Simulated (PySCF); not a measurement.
**Ge(3+): dipole response in x2c-QZVPPall plus 1 even-tempered diffuse shell per l**

Aim: the static polarisability and the C₆ coefficient of Ge(3+), method by method.

Program: PySCF 2.14.0. Level of theory: unrestricted determinants in a Gaussian basis, no spin-orbit coupling in the energies. These are calculated values, not measurements, unless marked.

### 1 The atom as given

| Property | Result |
| --- | --- |
| Element | germanium (Z = 32) |
| Basis | x2c-QZVPPall with one added diffuse shell each of s, p, d, f type (12s9p6d5f1g, 113 functions) |
| Hamiltonian | scalar relativity by spin-free X2C-1e |
| State 1 | Ge(3+): [Ar] 3d10 4s1, 2S determinant |
| Methods | M06-2X |

The outer shells:

Ge3+ [Ar] 3d10 4s1
```
[Ar] core
3d [↑↓][↑↓][↑↓][↑↓][↑↓]
4s [↑ ]
```

One driver process ran all states and methods and kept the integrals in memory. Each run is shown as a PySCF script that sums up its settings (the driver passes frozen orbitals as a list and adds second-order terms of double hybrids); the logs are those of the runs themselves. The driver starts from symmetry-adapted Hartree-Fock orbitals, holds the occupation by maximum overlap and uses a logarithmic radial grid for functionals, so a plain start would take other cycles.

The integrals over 113 functions and the set-up took 2.6 s of CPU time.

### 2 Ge(3+), at M06-2X

#### M06-2X

File input.py:

```python
from pyscf import gto, scf, dft, mp, cc
import basis_set_exchange as bse
mol = gto.M(atom="Ge 0 0 0", charge=3, spin=1, symmetry="D2h",
            basis=gto.basis.parse(bse.get_basis("x2c-QZVPPall", elements=["Ge"], fmt="nwchem", augment_diffuse=1)),
            nucmod="G")
mf = dft.UKS(mol, xc="M062X").sfx2c1e()
mf.irrep_nelec = {'Ag': (6, 5), 'B1g': (1, 1), 'B2g': (1, 1), 'B3g': (1, 1), 'B1u': (2, 2), 'B2u': (2, 2), 'B3u': (2, 2)}
mf.kernel()
```

The program printed:

```text
damping factor = 0
level_shift factor = 0
DIIS = <class 'pyscf.scf.diis.CDIIS'>
diis_start_cycle = 1
diis_space = 10
diis_damp = 0
SCF conv_tol = 1e-09
SCF conv_tol_grad = None
number electrons alpha = 15  beta = 14
XC functionals = M062X
    Y. Zhao and D. G. Truhlar.,  Theor. Chem. Acc. 120, 215 (2008)
    Y. Zhao and D. G. Truhlar.,  Theor. Chem. Acc. 120, 215 (2008)
cycle= 1 E= -2096.75729907251  delta_E= -0.0228  |g|= 0.0557  |ddm|= 0.218
cycle= 2 E= -2096.75739084216  delta_E= -9.18e-05  |g|= 0.0062  |ddm|= 0.018
cycle= 3 E= -2096.75739232224  delta_E= -1.48e-06  |g|= 0.00215  |ddm|= 0.00231
cycle= 4 E= -2096.75739254879  delta_E= -2.27e-07  |g|= 0.00165  |ddm|= 0.000741
cycle= 5 E= -2096.75739275734  delta_E= -2.09e-07  |g|= 7.34e-05  |ddm|= 0.000259
cycle= 6 E= -2096.75739275863  delta_E= -1.28e-09  |g|= 4.19e-06  |ddm|= 5.03e-05
cycle= 7 E= -2096.75739275863  delta_E= -4.09e-12  |g|= 5.47e-07  |ddm|= 5.18e-06
converged SCF energy = -2096.75739275863  <S^2> = 0.75018032  2S+1 = 2.0001803
```

It used 43 s of CPU time after the integrals (shared host).

Orbital energies by shell (radii are means over both spins):

```csv
shell,electrons,mean orbital energy (eV),spread (eV),rms radius (bohr)
1s α,1,-11095.9,0,0.0542
1s β,1,-11095.8,0,0.0542
2s α,1,-1442.4,0,0.228
2s β,1,-1442.2,0,0.228
2p α,3,-1266.8,0,0.203
2p β,3,-1266.7,0,0.203
3s α,1,-216.72,0,0.671
3s β,1,-216.25,0,0.671
3p α,3,-162.22,0,0.701
3p β,3,-162.00,0,0.701
3d α,5,-71.259,0,0.808
3d β,5,-71.103,0,0.808
4s α,1,-42.738,0,2.00
```

⟨S²⟩ = 0.750, ⟨L²⟩ = 0.00.

The driver then solved the coupled dipole response at imaginary frequencies: mean α = 5.436 bohr³, C₆ = 12.58 au for a like pair.

Radial density 4πr²ρ of Ge(3+) at M06-2X:

```csv
r (bohr),density,spin density
0.000797,0.281,0.000
0.00134,0.705,0.001
0.00225,1.73,0.001
0.00379,4.11,0.003
0.00638,9.19,0.007
0.0107,18.5,0.013
0.0180,31.1,0.020
0.0303,39.3,0.018
0.0510,34.6,0.002
0.0858,33.8,0.014
0.144,45.7,0.058
0.243,29.7,0.000
0.409,25.8,0.133
0.687,23.4,0.026
1.16,5.69,0.367
1.94,0.939,0.606
3.27,0.0758,0.073
5.50,0.000256,0.000
```

### 3 Polarisabilities and C₆

Ge(3+), in atomic units:

```csv
method,mean α,C₆ (like pair),S(−4)
M06-2X,5.436,12.58,26.07
```

α(iu) at M06-2X:

```csv
u (hartree),α(iu) (bohr³)
0,5.436
0.0500,5.372
0.100,5.190
0.200,4.587
0.300,3.883
0.500,2.730
0.750,1.891
1.00,1.434
1.50,0.9741
2.00,0.7422
3.00,0.4997
5.00,0.2886
```

### 4 Results

```
   quantity                 value
α of Ge(3+)  5.436 (M06-2X) bohr³
```

What this shows: A single London oscillator with the computed α and C₆ of Ge(3+) at M06-2X would have ω = 4 C₆ / (3 α²) = 0.568 hartree. All values hold for this basis alone; no basis-set limit was taken.
